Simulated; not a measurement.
# B3As: one candidate of a structure search, part 2 of 3

The task: take a trial cell of B3As to zero force and stress.

DFT PBE, scalar-relativistic, plane waves, PAW. The steps go on from the part before.

## (3) A loose first relaxation

Contents of input.yaml:

```yaml
crystal:
  lattice:
    - [3.76514461, 0.0, 0.0]
    - [0.0, 3.76514461, 0.0]
    - [0.0, 0.0, 3.76514461]
  atoms:
    - { symbol: B, position: [0.5, 0.0, 0.0] }
    - { symbol: B, position: [0.0, 0.5, 0.0] }
    - { symbol: B, position: [0.0, 0.0, 0.5] }
    - { symbol: As, position: [0.0, 0.0, 0.0] }
basis:
  ecutwfc: 420
kpoints:
  mp_grid: { grid: [4, 4, 4] }
hamiltonian:
  xc: pbe
scf:
  occupations: { method: gaussian, width: 0.1 }
  lower_state_search: "off"
output:
  forces: true
  stress: true
  eigenvalues: true
relax:
  adjacent_minimum: "off"
  f_tol: 0.04
  max_steps: 70
  cell: { stress_tol: 0.4 }
```

Run with:

```bash
$ dft run input.yaml --threads 1 --pin off --max-ram 2560MiB --backend cpu --events-out ev --progress --plain --runs-dir out
```

Log:

```text
Warning: RAYON_NUM_THREADS=1 ignored (pool sized by the plan → 1); use --threads N
Engine: dft, x86_64-unknown-linux-gnu
Pseudopotentials: kind: paw
Pseudopotential: B, paw, valence charge 3, recommended cutoff 420 eV (normal), B.paw
Pseudopotential: As, paw, valence charge 15, recommended cutoff 420 eV (normal), As.paw
Functional definition: PBE
  parameter kappa = 0.804
  parameter beta = 0.06672455060314922
  exchange = pbe_x(kappa = kappa, mu = beta*pi^2/3)
  correlation = pbe_c(beta = beta)
Crystal: 4 atoms, lattice volume = 53.376 Å³
Basis set: ecut = 420 eV, 1021 PW (Γ), exchange–correlation on 54×54×54 points (8 copies of the dense FFT grid, shifted against one another)
Bands: 16, of which v1, the nominal top of the filled ones, is band 12 counted from 1 (11 counted from 0)
Symmetry: 48 space group operations
Space group: Pm-3m (ITA 221), of the structure as read, at distance tolerance 3.8e-5 Å
k-points: 10 of 64
Non-local potential: B, projectors of the file, l = 0: 2, l = 1: 2, l = 2: 1
Non-local potential: As, projectors of the file, l = 0: 2, l = 1: 2, l = 2: 3, l = 3: 1
PAW form: soft (Blöchl's): semilocal exchange-correlation on the pseudo side does not see the compensation charge
PAW one-centre angular grid: B, 110 points (default); XC on 64 Gauss nodes
PAW one-centre angular grid: As, 590 points (default); XC on 64 Gauss nodes
Initial density: superposition of atomic densities (neutral atoms: chi_scale 0, normalization atom), corrected by the library's trained network
Initial wavefunctions: pseudopotential atomic-orbital guess
Functional: x = pbe(κ = 0.804, μ = 0.2195149727645171), c = pbe(β = 0.06672455060314922)
SCF iter   1: F=—  HF=-5311.985027 eV  |F-HF|=—  |Δ(HF+E_count)|=         —  Δρ=8.05e-3  dr2=1.92e-2  ethr=1.77e-3  ⟨swp⟩=6.2  Hψ=804  notcnv=0
preconditioner: auto → LDOS  [insulator: Δε(μ)=0.619 eV  Ē_g=8.678 eV  σ=0.100 eV  W_gap=0.67  n_scr=18 (ndim 8)  ℏωp=19.0 eV  f_vac=0.037  D(μ)=1.98/eV (n_scr^D=18)  ε∞_Penn≈5.8  β→1.0]
SCF iter   2: F=—  HF=-5311.979083 eV  |F-HF|=—  |Δ(HF+E_count)|=   5.94e-3  Δρ=1.17e-3  dr2=3.75e-4  ethr=8.00e-5  ⟨swp⟩=2.4  Hψ=337  notcnv=0  defer=1
SCF iter   3: F=—  HF=-5311.979622 eV  |F-HF|=—  |Δ(HF+E_count)|=   5.39e-4  Δρ=5.40e-4  dr2=1.51e-4  ethr=1.56e-6  ⟨swp⟩=2.0  Hψ=275  notcnv=0  defer=1
SCF iter   4: F=—  HF=-5311.979501 eV  |F-HF|=—  |Δ(HF+E_count)|=   1.21e-4  Δρ=2.44e-4  dr2=2.21e-5  ethr=6.30e-7  ⟨swp⟩=2.1  Hψ=275  notcnv=0  defer=1
SCF iter   5: F=—  HF=-5311.979509 eV  |F-HF|=—  |Δ(HF+E_count)|=   7.74e-6  Δρ=8.03e-5  dr2=2.68e-6  ethr=9.21e-8  ⟨swp⟩=2.0  Hψ=215  notcnv=0  defer=1
SCF iter   6: F=-5311.979508 eV  HF=-5311.979508 eV  |F-HF|=7.86e-8  |Δ(HF+E_count)|=   5.49e-7  Δρ=1.45e-5  dr2=8.49e-8  ethr=4.17e-10  ⟨swp⟩=5.2  Hψ=840  notcnv=0
SCF 1 converged in 6 iterations: F = -5311.979508 eV  dr2 = 8.49e-8
relax step   1: F+E_penalty+E_count = -5311.97950808 eV  Δ(F+E_penalty+E_count) = +0.000e0 eV  max|allowed force component| = 2.307e-30 eV/Å  Δτ_max = 0.0000 Å  P = +34.788 GPa  Ω = 53.376 Å³  (6 SCF iters, dr2 threshold 1.00e-7 eV, accepted)
Crystal: 4 atoms, lattice volume = 61.074 Å³
Basis set: ecut = 420 eV, 1213 PW (Γ), exchange–correlation on 54×54×54 points (8 copies of the dense FFT grid, shifted against one another)
Initial density: handed on by an earlier stage of this run
Initial wavefunctions: those handed on with the density
iter 1 solved again at ethr=3.77e-4 eV; its pass at ethr=3.10e-3 eV (dr2=9.04e-2 eV) is discarded
SCF iter   1: F=—  HF=-5313.093595 eV  |F-HF|=—  |Δ(HF+E_count)|=         —  Δρ=9.95e-3  dr2=9.04e-2  ethr=3.77e-4  ⟨swp⟩=1.2  Hψ=1074  notcnv=0
preconditioner: auto → LDOS  [insulator: Δε(μ)=0.492 eV  Ē_g=8.056 eV  σ=0.100 eV  W_gap=0.69  n_scr=18 (ndim 8)  ℏωp=17.8 eV  f_vac=0.060  D(μ)=2.23/eV (n_scr^D=18)  ε∞_Penn≈5.9  β→1.0]
SCF iter   2: F=—  HF=-5313.060363 eV  |F-HF|=—  |Δ(HF+E_count)|=   3.32e-2  Δρ=2.76e-3  dr2=4.84e-3  ethr=3.76e-4  ⟨swp⟩=2.0  Hψ=259  notcnv=0
SCF iter   3: F=—  HF=-5313.063416 eV  |F-HF|=—  |Δ(HF+E_count)|=   3.05e-3  Δρ=1.08e-3  dr2=1.26e-3  ethr=2.02e-5  ⟨swp⟩=2.0  Hψ=290  notcnv=0
SCF iter   4: F=—  HF=-5313.061696 eV  |F-HF|=—  |Δ(HF+E_count)|=   1.72e-3  Δρ=5.72e-4  dr2=2.41e-4  ethr=5.27e-6  ⟨swp⟩=2.0  Hψ=279  notcnv=0
SCF iter   5: F=—  HF=-5313.061769 eV  |F-HF|=—  |Δ(HF+E_count)|=   7.34e-5  Δρ=7.08e-5  dr2=2.00e-6  ethr=1.00e-6  ⟨swp⟩=2.5  Hψ=253  notcnv=0
SCF iter   6: F=-5313.061770 eV  HF=-5313.061770 eV  |F-HF|=4.06e-8  |Δ(HF+E_count)|=   5.31e-7  Δρ=1.50e-5  dr2=8.48e-8  ethr=1.67e-9  ⟨swp⟩=7.4  Hψ=897  notcnv=0
SCF 2 converged in 6 iterations: F = -5313.061770 eV  dr2 = 8.48e-8
relax step   2: F+E_penalty+E_count = -5313.06176965 eV  Δ(F+E_penalty+E_count) = -1.082e0 eV  max|allowed force component| = 7.170e-31 eV/Å  Δτ_max = 0.0000 Å  P = +12.714 GPa  Ω = 61.074 Å³  energy of the carried Pulay correction = -4.985e-3 eV  (6 SCF iters, dr2 threshold 4.00e-7 eV, accepted)
Crystal: 4 atoms, lattice volume = 66.593 Å³
Basis set: ecut = 420 eV, 1309 PW (Γ), exchange–correlation on 54×54×54 points (8 copies of the dense FFT grid, shifted against one another)
iter 1 solved again at ethr=1.63e-4 eV; its pass at ethr=3.10e-3 eV (dr2=3.92e-2 eV) is discarded
SCF iter   1: F=—  HF=-5313.324844 eV  |F-HF|=—  |Δ(HF+E_count)|=         —  Δρ=6.48e-3  dr2=3.91e-2  ethr=1.63e-4  ⟨swp⟩=2.0  Hψ=1116  notcnv=0
preconditioner: auto → LDOS  [insulator: Δε(μ)=0.122 eV  Ē_g=7.689 eV  σ=0.100 eV  W_gap=0.54  n_scr=18 (ndim 8)  ℏωp=17.0 eV  f_vac=0.059  D(μ)=3.09/eV (n_scr^D=26)  ε∞_Penn≈5.9  β→1.0]
SCF iter   2: F=—  HF=-5313.311967 eV  |F-HF|=—  |Δ(HF+E_count)|=   1.29e-2  Δρ=1.91e-3  dr2=1.91e-3  ethr=1.63e-4  ⟨swp⟩=2.5  Hψ=278  notcnv=0
SCF iter   3: F=—  HF=-5313.313082 eV  |F-HF|=—  |Δ(HF+E_count)|=   1.11e-3  Δρ=6.88e-4  dr2=5.96e-4  ethr=7.94e-6  ⟨swp⟩=2.0  Hψ=280  notcnv=0
SCF iter   4: F=—  HF=-5313.312441 eV  |F-HF|=—  |Δ(HF+E_count)|=   6.41e-4  Δρ=3.61e-4  dr2=1.18e-4  ethr=2.48e-6  ⟨swp⟩=2.2  Hψ=280  notcnv=0
SCF iter   5: F=—  HF=-5313.312460 eV  |F-HF|=—  |Δ(HF+E_count)|=   1.86e-5  Δρ=8.64e-5  dr2=6.10e-6  ethr=4.91e-7  ⟨swp⟩=2.2  Hψ=237  notcnv=0
SCF iter   6: F=-5313.312459 eV  HF=-5313.312459 eV  |F-HF|=4.83e-7  |Δ(HF+E_count)|=   6.98e-7  Δρ=1.89e-5  dr2=3.21e-7  ethr=1.67e-9  ⟨swp⟩=4.5  Hψ=881  notcnv=0
SCF 3 converged in 6 iterations: F = -5313.312459 eV  dr2 = 3.21e-7
relax step   3: F+E_penalty+E_count = -5313.31245868 eV  Δ(F+E_penalty+E_count) = -2.507e-1 eV  max|allowed force component| = 6.755e-30 eV/Å  Δτ_max = 0.0000 Å  P = +3.141 GPa  Ω = 66.593 Å³  energy of the carried Pulay correction = -8.168e-3 eV  (6 SCF iters, dr2 threshold 4.00e-7 eV, accepted)
Crystal: 4 atoms, lattice volume = 68.627 Å³
Basis set: ecut = 420 eV, 1357 PW (Γ), exchange–correlation on 54×54×54 points (8 copies of the dense FFT grid, shifted against one another)
iter 1 solved again at ethr=4.27e-6 eV; its pass at ethr=3.10e-3 eV (dr2=1.02e-3 eV) is discarded
SCF iter   1: F=—  HF=-5313.338347 eV  |F-HF|=—  |Δ(HF+E_count)|=         —  Δρ=1.23e-3  dr2=1.02e-3  ethr=4.27e-6  ⟨swp⟩=1.9  Hψ=1164  notcnv=0
preconditioner: auto → LDOS  [metal: Δε(μ)=0.095 eV  Ē_g=7.624 eV  σ=0.100 eV  W_gap=0.44  n_scr=18 (ndim 8)  ℏωp=16.8 eV  f_vac=0.058  D(μ)=6.17/eV (n_scr^D=80)  β→1.0]
SCF iter   2: F=—  HF=-5313.338192 eV  |F-HF|=—  |Δ(HF+E_count)|=   1.55e-4  Δρ=5.13e-4  dr2=2.44e-4  ethr=4.26e-6  ⟨swp⟩=2.0  Hψ=279  notcnv=0
SCF iter   3: F=—  HF=-5313.338151 eV  |F-HF|=—  |Δ(HF+E_count)|=   4.11e-5  Δρ=2.64e-4  dr2=3.92e-5  ethr=1.02e-6  ⟨swp⟩=2.0  Hψ=275  notcnv=0
SCF iter   4: F=—  HF=-5313.338115 eV  |F-HF|=—  |Δ(HF+E_count)|=   3.54e-5  Δρ=1.45e-4  dr2=1.71e-5  ethr=1.64e-7  ⟨swp⟩=2.0  Hψ=276  notcnv=0
SCF iter   5: F=—  HF=-5313.338114 eV  |F-HF|=—  |Δ(HF+E_count)|=   1.54e-6  Δρ=2.49e-5  dr2=7.56e-7  ethr=7.13e-8  ⟨swp⟩=2.6  Hψ=268  notcnv=0
SCF iter   6: F=-5313.338113 eV  HF=-5313.338113 eV  |F-HF|=5.69e-8  |Δ(HF+E_count)|=   1.87e-7  Δρ=5.45e-6  dr2=2.56e-8  ethr=1.67e-9  ⟨swp⟩=5.8  Hψ=762  notcnv=0
SCF 4 converged in 6 iterations: F = -5313.338113 eV  dr2 = 2.56e-8
relax step   4: F+E_penalty+E_count = -5313.33811341 eV  Δ(F+E_penalty+E_count) = -2.565e-2 eV  max|allowed force component| = 4.651e-30 eV/Å  Δτ_max = 0.0000 Å  P = +1.171 GPa  Ω = 68.627 Å³  energy of the carried Pulay correction = -9.270e-3 eV  (6 SCF iters, dr2 threshold 4.00e-7 eV, accepted)
Crystal: 4 atoms, lattice volume = 70.212 Å³
iter 1 solved again at ethr=3.13e-6 eV; its pass at ethr=3.10e-3 eV (dr2=7.51e-4 eV) is discarded
SCF iter   1: F=—  HF=-5313.342911 eV  |F-HF|=—  |Δ(HF+E_count)|=         —  Δρ=1.01e-3  dr2=7.11e-4  ethr=3.13e-6  ⟨swp⟩=2.2  Hψ=1096  notcnv=0
preconditioner: auto → LDOS  [metal: Δε(μ)=0.029 eV  Ē_g=7.494 eV  σ=0.100 eV  W_gap=0.16  n_scr=18 (ndim 8)  ℏωp=16.6 eV  f_vac=0.059  D(μ)=7.22/eV (n_scr^D=92)  β→1.0]
SCF iter   2: F=—  HF=-5313.342820 eV  |F-HF|=—  |Δ(HF+E_count)|=   9.09e-5  Δρ=4.62e-4  dr2=2.10e-4  ethr=2.96e-6  ⟨swp⟩=2.6  Hψ=269  notcnv=0
SCF iter   3: F=—  HF=-5313.342780 eV  |F-HF|=—  |Δ(HF+E_count)|=   4.02e-5  Δρ=2.33e-4  dr2=3.16e-5  ethr=8.76e-7  ⟨swp⟩=2.0  Hψ=279  notcnv=0
SCF iter   4: F=—  HF=-5313.342756 eV  |F-HF|=—  |Δ(HF+E_count)|=   2.37e-5  Δρ=1.40e-4  dr2=1.84e-5  ethr=1.32e-7  ⟨swp⟩=2.6  Hψ=309  notcnv=0
SCF iter   5: F=—  HF=-5313.342752 eV  |F-HF|=—  |Δ(HF+E_count)|=   3.50e-6  Δρ=2.23e-5  dr2=4.75e-7  ethr=7.66e-8  ⟨swp⟩=2.9  Hψ=287  notcnv=0
SCF iter   6: F=-5313.342752 eV  HF=-5313.342752 eV  |F-HF|=3.14e-9  |Δ(HF+E_count)|=   8.50e-8  Δρ=2.97e-6  dr2=1.59e-8  ethr=1.67e-9  ⟨swp⟩=6.0  Hψ=801  notcnv=0
SCF 5 converged in 6 iterations: F = -5313.342752 eV  dr2 = 1.59e-8
relax step   5: F+E_penalty+E_count = -5313.34275233 eV  Δ(F+E_penalty+E_count) = -4.639e-3 eV  max|allowed force component| = 6.393e-30 eV/Å  Δτ_max = 0.0000 Å  P = -0.023 GPa  Ω = 70.212 Å³  energy of the carried Pulay correction = -1.010e-2 eV  (6 SCF iters, dr2 threshold 4.00e-7 eV, accepted)
Basis set: ecut = 420 eV, 1357 PW (Γ), exchange–correlation on 60×60×60 points (8 copies of the dense FFT grid, shifted against one another)
Initial wavefunctions: pseudopotential atomic-orbital guess (no wavefunctions were taken with the density)
iter 1 solved again at ethr=2.32e-7 eV; its pass at ethr=3.10e-3 eV (dr2=5.56e-5 eV) is discarded
SCF iter   1: F=—  HF=-5313.376877 eV  |F-HF|=—  |Δ(HF+E_count)|=         —  Δρ=6.43e-4  dr2=3.92e-5  ethr=2.32e-7  ⟨swp⟩=3.0  Hψ=1214  notcnv=0
preconditioner: auto → LDOS  [metal: Δε(μ)=0.030 eV  Ē_g=7.485 eV  σ=0.100 eV  W_gap=0.17  n_scr=18 (ndim 8)  ℏωp=16.6 eV  f_vac=0.059  D(μ)=7.22/eV (n_scr^D=92)  β→1.0]
SCF iter   2: F=—  HF=-5313.377287 eV  |F-HF|=—  |Δ(HF+E_count)|=   4.10e-4  Δρ=6.23e-5  dr2=2.00e-6  ethr=1.63e-7  ⟨swp⟩=2.0  Hψ=281  notcnv=0
SCF iter   3: F=—  HF=-5313.377289 eV  |F-HF|=—  |Δ(HF+E_count)|=   1.60e-6  Δρ=2.77e-5  dr2=7.02e-7  ethr=8.33e-9  ⟨swp⟩=2.0  Hψ=281  notcnv=0
SCF iter   4: F=—  HF=-5313.377288 eV  |F-HF|=—  |Δ(HF+E_count)|=   8.93e-7  Δρ=1.24e-5  dr2=1.75e-7  ethr=2.92e-9  ⟨swp⟩=2.0  Hψ=264  notcnv=0
SCF iter   5: F=—  HF=-5313.377287 eV  |F-HF|=—  |Δ(HF+E_count)|=   1.45e-7  Δρ=5.03e-6  dr2=3.03e-8  ethr=7.28e-10  ⟨swp⟩=2.0  Hψ=269  notcnv=0
SCF iter   6: F=-5313.377287 eV  HF=-5313.377287 eV  |F-HF|=6.64e-10  |Δ(HF+E_count)|=   1.74e-8  Δρ=1.51e-6  dr2=1.66e-9  ethr=1.07e-11  ⟨swp⟩=3.0  Hψ=665  notcnv=0
SCF 6 converged in 6 iterations: F = -5313.377287 eV  dr2 = 1.66e-9
relax step   6: F+E_penalty+E_count = -5313.37728747 eV  Δ(F+E_penalty+E_count) = -3.454e-2 eV  max|allowed force component| = 2.375e-30 eV/Å  Δτ_max = 0.0000 Å  P = +0.511 GPa  Ω = 70.212 Å³  stress off target by 5.11e-1 GPa  SCF on the basis re-selected at this cell (its energy is not comparable with the rows above)  (6 SCF iters)
basis re-selected at this cell: Δ(F+E_penalty+E_count) = -3.454e-2 eV, ΔP = +0.534 GPa vs the last step (what re-selecting the basis moved, of the pressure what is left beyond the Pulay correction that the steps carried, after the strain that the cell walked since its last selection, with what the two solves' SCF thresholds leave and, on support functions, any second-order correction that the steps lacked; it is no measure of the basis error at this ecutwfc). The dense FFT grid was sized anew with the basis: this SCF ran on 30×30×30 points, the steps before it on 27×27×27, so part of this shift can come from that change (see relax.cell in the input reference). This SCF's stress stands 5.11e-1 GPa from its target on what of the cell is left free (relax.cell.stress_tol is 4.00e-1 GPa) and its largest allowed force component is 2.37e-30 eV/Å (relax.f_tol is 4.00e-2 eV/Å): not within both, so this SCF does not close the relaxation
Crystal: 4 atoms, lattice volume = 71.019 Å³
iter 1 solved again at ethr=8.02e-7 eV; its pass at ethr=3.10e-3 eV (dr2=1.93e-4 eV) is discarded
SCF iter   1: F=—  HF=-5313.378176 eV  |F-HF|=—  |Δ(HF+E_count)|=         —  Δρ=5.27e-4  dr2=2.08e-4  ethr=8.02e-7  ⟨swp⟩=2.2  Hψ=1012  notcnv=0
preconditioner: auto → LDOS  [metal: Δε(μ)=0.076 eV  Ē_g=7.396 eV  σ=0.100 eV  W_gap=0.38  n_scr=18 (ndim 8)  ℏωp=16.5 eV  f_vac=0.059  D(μ)=7.49/eV (n_scr^D=92)  β→1.0]
SCF iter   2: F=—  HF=-5313.378162 eV  |F-HF|=—  |Δ(HF+E_count)|=   1.41e-5  Δρ=2.38e-4  dr2=4.78e-5  ethr=8.02e-7  ⟨swp⟩=2.6  Hψ=274  notcnv=0
SCF iter   3: F=—  HF=-5313.378156 eV  |F-HF|=—  |Δ(HF+E_count)|=   5.75e-6  Δρ=1.13e-4  dr2=9.52e-6  ethr=1.99e-7  ⟨swp⟩=2.1  Hψ=269  notcnv=0
SCF iter   4: F=—  HF=-5313.378156 eV  |F-HF|=—  |Δ(HF+E_count)|=   5.80e-7  Δρ=7.11e-5  dr2=5.95e-6  ethr=3.97e-8  ⟨swp⟩=2.0  Hψ=226  notcnv=0
SCF iter   5: F=-5313.378153 eV  HF=-5313.378153 eV  |F-HF|=3.81e-8  |Δ(HF+E_count)|=   2.68e-6  Δρ=7.52e-6  dr2=4.00e-8  ethr=1.67e-9  ⟨swp⟩=3.6  Hψ=765  notcnv=0
SCF 7 converged in 5 iterations: F = -5313.378153 eV  dr2 = 4.00e-8
relax step   7: F+E_penalty+E_count = -5313.37815316 eV  Δ(F+E_penalty+E_count) = -8.657e-4 eV  max|allowed force component| = 1.570e-30 eV/Å  Δτ_max = 0.0000 Å  P = +0.024 GPa  Ω = 71.019 Å³  energy of the carried Pulay correction = -4.622e-4 eV  (5 SCF iters, dr2 threshold 4.00e-7 eV, accepted)
iter 1 solved again at ethr=5.11e-9 eV; its pass at ethr=3.10e-3 eV (dr2=1.23e-6 eV) is discarded
SCF iter   1: F=—  HF=-5313.378720 eV  |F-HF|=—  |Δ(HF+E_count)|=         —  Δρ=2.09e-5  dr2=8.48e-8  ethr=5.11e-9  ⟨swp⟩=4.1  Hψ=1333  notcnv=0
preconditioner: auto → LDOS  [metal: Δε(μ)=0.074 eV  Ē_g=7.392 eV  σ=0.100 eV  W_gap=0.37  n_scr=18 (ndim 8)  ℏωp=16.5 eV  f_vac=0.059  D(μ)=7.49/eV (n_scr^D=92)  β→1.0]
SCF iter   2: F=—  HF=-5313.378744 eV  |F-HF|=—  |Δ(HF+E_count)|=   2.36e-5  Δρ=5.01e-6  dr2=3.06e-8  ethr=3.53e-10  ⟨swp⟩=2.0  Hψ=281  notcnv=0
SCF iter   3: F=—  HF=-5313.378744 eV  |F-HF|=—  |Δ(HF+E_count)|=   2.28e-8  Δρ=3.06e-6  dr2=6.40e-9  ethr=1.28e-10  ⟨swp⟩=2.0  Hψ=272  notcnv=0
SCF iter   4: F=—  HF=-5313.378744 eV  |F-HF|=—  |Δ(HF+E_count)|=   3.13e-9  Δρ=1.59e-6  dr2=3.34e-9  ethr=1.07e-11  ⟨swp⟩=4.6  Hψ=635  notcnv=0
SCF iter   5: F=-5313.378744 eV  HF=-5313.378744 eV  |F-HF|=3.39e-10  |Δ(HF+E_count)|=  1.22e-10  Δρ=6.60e-7  dr2=4.00e-10  ethr=1.07e-11  ⟨swp⟩=4.0  Hψ=508  notcnv=0
SCF 8 converged in 5 iterations: F = -5313.378744 eV  dr2 = 4.00e-10
relax step   8: F+E_penalty+E_count = -5313.37874388 eV  Δ(F+E_penalty+E_count) = -5.907e-4 eV  max|allowed force component| = 3.757e-31 eV/Å  Δτ_max = 0.0000 Å  P = +0.023 GPa  Ω = 71.019 Å³  stress off target by 2.27e-2 GPa  SCF on the basis re-selected at this cell (its energy is not comparable with the rows above)  (5 SCF iters)
basis re-selected at this cell: Δ(F+E_penalty+E_count) = -5.907e-4 eV, ΔP = -0.002 GPa vs the last step (what re-selecting the basis moved, of the pressure what is left beyond the Pulay correction that the steps carried, after the strain that the cell walked since its last selection, with what the two solves' SCF thresholds leave and, on support functions, any second-order correction that the steps lacked; it is no measure of the basis error at this ecutwfc). This SCF's stress stands 2.27e-2 GPa from its target on what of the cell is left free (relax.cell.stress_tol is 4.00e-1 GPa) and its largest allowed force component is 3.76e-31 eV/Å (relax.f_tol is 4.00e-2 eV/Å): within both
SCF converged after 5 iterations
Free energy (F): -5313.378744 eV
Harris-Foulkes:  -5313.378744 eV  (|F-HF|=3.39e-10)
Internal energy: -5313.341295 eV  (E = F + TS)
E sigma→0 (E₀):  -5313.360019 eV
Entropy (-TS):   -0.037449 eV (-9.362 meV/atom)
Fermi energy:    4.322653 eV
--- Per-component energies (eV) ---
  E_band       = -334.854631
  E_kinetic    = 220.749911
  E_local      = -2687.283348  (includes V_loc(G=0)·N_el)
  E_nonlocal   = -622.350288
  E_hartree    = 1358.519465
  E_xc         = -165.130541
  E_vxc        = -180.078448  (∫ρ·V_xc dr)
  E_paw        = -2075.034320  (= ΣΔE_a)
  E_vpaw       = 217.069631  (= ΣTr[D̂ρ^β])
  E_aug_tail   = 0.000007  (compensation charges beyond the density's cutoff)
  E_ewald      = -1342.812180
  E_smearing   = -0.037449  (= −TS)
  E_closure    = -0.000000  (closes the sum)
  Σ components = -5313.378744   (vs F -5313.378744, Δ=0.00e0)
--- Forces (eV/Å), atoms counted from 1 ---
  atom   1  B     -0.00000000     0.00000000    -0.00000000
  atom   2  B     -0.00000000    -0.00000000    -0.00000000
  atom   3  B      0.00000000    -0.00000000    -0.00000000
  atom   4  As     0.00000000     0.00000000     0.00000000
  max |Σ_I F_I| component: 4.69e-31 eV/Å
--- Stress (GPa, compression-positive) ---
        0.022732       0.000000      -0.000000
        0.000000       0.022732       0.000000
       -0.000000       0.000000       0.022732
  P = ⅓ Tr σ = 0.0227 GPa (0.227 kbar)
--- Band table (eV; the first three rows and the last of 10) ---
  k-point 0: bands = ["-32.0188", "-32.0188", "-31.9833", "-31.9833", "-31.9833", "-9.7672", "-1.3364", "-1.3364", "-1.3364", "0.7637", "0.7637", "3.1187", "7.1504", "7.1504", "7.1504", "7.2565"]
  k-point 1: bands = ["-32.0191", "-32.0188", "-31.9835", "-31.9835", "-31.9833", "-9.5858", "-3.0270", "-1.1604", "-1.1604", "0.8888", "1.8689", "5.0108", "6.1150", "6.1150", "6.5676", "6.6454"]
  k-point 2: bands = ["-32.0195", "-32.0188", "-31.9837", "-31.9837", "-31.9833", "-9.3741", "-4.0334", "-0.9614", "-0.9614", "1.0279", "2.2472", "5.2681", "5.2681", "6.0457", "6.0476", "7.3310"]
  k-point 9: bands = ["-32.0197", "-32.0197", "-31.9841", "-31.9841", "-31.9841", "-8.6345", "-3.2255", "-3.2255", "-3.2255", "2.4370", "2.4370", "2.4370", "6.5380", "6.5380", "9.4904", "9.4904"]
--- Relaxed structure (6 steps of the walk, 6 accepted, 2 SCFs on fresh bases) ---
  F+E_penalty+E_count = -5313.37874388 eV   max|allowed force component| = 3.757e-31 eV/Å   (the final SCF, on the basis selected at the relaxed cell)
  cell:  # Å, volume = 71.0188 Å³
    - [4.1411840717544495, 2.3753135980775907e-33, 2.8888949165808534e-33]
    - [1.2197556314452493e-33, 4.1411840717544495, 2.5679065925163143e-34]
    - [1.3481509610710651e-33, 2.5679065925163143e-34, 4.1411840717544495]
  atoms:
    - { symbol: B, position: [0.5, 3.7937401880752493e-34, -2.1313147124018825e-35] }
    - { symbol: B, position: [-2.429698772138076e-34, 0.5, -7.246470022166147e-35] }
    - { symbol: B, position: [-3.2822246570988726e-34, -1.4919202986812722e-34, 0.5] }
    - { symbol: As, position: [4.390508307547995e-34, -9.804047677048383e-35, -8.951521792087812e-35] }
```

Run time: 18 s. Hardware: 1 thread of Intel Xeon at 2.50GHz (Skylake/Cascade Lake), shared host; peak memory 0.34 GiB.

Step by step:

```
step  E - E(step 1) (eV/cell)  largest force component (eV/Å)  pressure (GPa)  volume (Å³)
   1                   0.0000                          0.0000           34.79        53.38
   2                  -1.0823                          0.0000           12.71        61.07
   3                  -1.3330                          0.0000            3.14        66.59
   4                  -1.3586                          0.0000            1.17        68.63
   5                  -1.3632                          0.0000           -0.02        70.21
   6                  -1.3978                          0.0000            0.51        70.21
   7                  -1.3986                          0.0000            0.02        71.02
   8                  -1.3992                          0.0000            0.02        71.02
```

Step 1 is the start. Steps 6, 8 each repeat the geometry before them on a plane-wave basis chosen anew, so the energy can jump there without any move.

|  | before | after | change |
| --- | --- | --- | --- |
| a (Å) | 3.765 | 4.141 | +10.0 % |
| b (Å) | 3.765 | 4.141 | +10.0 % |
| c (Å) | 3.765 | 4.141 | +10.0 % |
| volume (Å³/atom) | 13.34 | 17.75 | +33.1 % |
| shortest distance (Å) | 1.883 | 2.071 | +10.0 % |
| space group (0.01 Å) | Pm-3m | Pm-3m | same |

The run keeps the 48 symmetry operations of the start, so it could not have lowered the symmetry.

[end of part 2 of 3]
